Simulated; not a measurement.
The system is TaTl.

```xyz
2
Lattice="3.6221 0.0000 0.0000 0.0000 3.6221 0.0000 0.0000 0.0000 3.6221" Properties=species:S:1:pos:R:3 pbc="T T T"
Ta    0.0000    0.0000    0.0000
Tl    1.8111    1.8111    1.8111
```

The cell was built by a generator and needn't be a form met in nature.

```yaml
Program: an electronic-structure code
Task: relaxation of cell and atoms
Functional: LDA
Potentials_or_basis: built-in PAW
Cutoff: "420 eV (not typed: the program's choice for these potentials)"
k_mesh: 5 × 5 × 5
Occupations: fermi-dirac, width 0.05 eV
Spin: spin-orbit coupling, no magnetisation
```

At the start: volume 23.76 Å³/atom.

Question: Where does the relaxation end?

Answer: It ends after 6 steps and the volume is 19.01 Å³/atom (-20.0 %); space group Pm-3m (No. 221, to 0.05 Å).

The path:
```
step  energy change (eV)  largest force (eV/Å)  volume (Å³)
   1              0.0000                0.0000        47.52
   2             -0.6577                0.0000        40.90
   3             -0.7129                0.0000        36.33
   4             -0.7509                0.0000        38.26
   5             -0.7518                0.0000        38.01
   6             -0.7501                0.0000        38.01
```

Final structure:
```yaml
crystal:
  lattice:
    - [3.36241, 0.00000, 0.00000]
    - [0.00000, 3.36241, 0.00000]
    - [0.00000, 0.00000, 3.36241]
  atoms:
    - { symbol: Ta, position: [0.00000, 0.00000, 0.00000] }
    - { symbol: Tl, position: [0.50000, 0.50000, 0.50000] }
```

Caveat: the volume moved by over 15 %; the plane-wave basis is chosen anew once the cell has moved, so the energies of steps on either side of that aren't comparable; the PAW data sets come from PBE, with cores solved anew for the run's functional, which leaves a small shift of forces and pressure.

The LDA cell relaxation with spin-orbit coupling behind this (2 atoms in its input) needed 22 s (wall time) on 2 threads of AMD EPYC 7571, with a peak memory of 0.47 GiB. Command: `dft run input.yaml --threads 2 --pin off --max-ram 5632MiB --backend cpu --events-out ev --progress --plain --runs-dir out`. The host was shared, and the program was a development build.
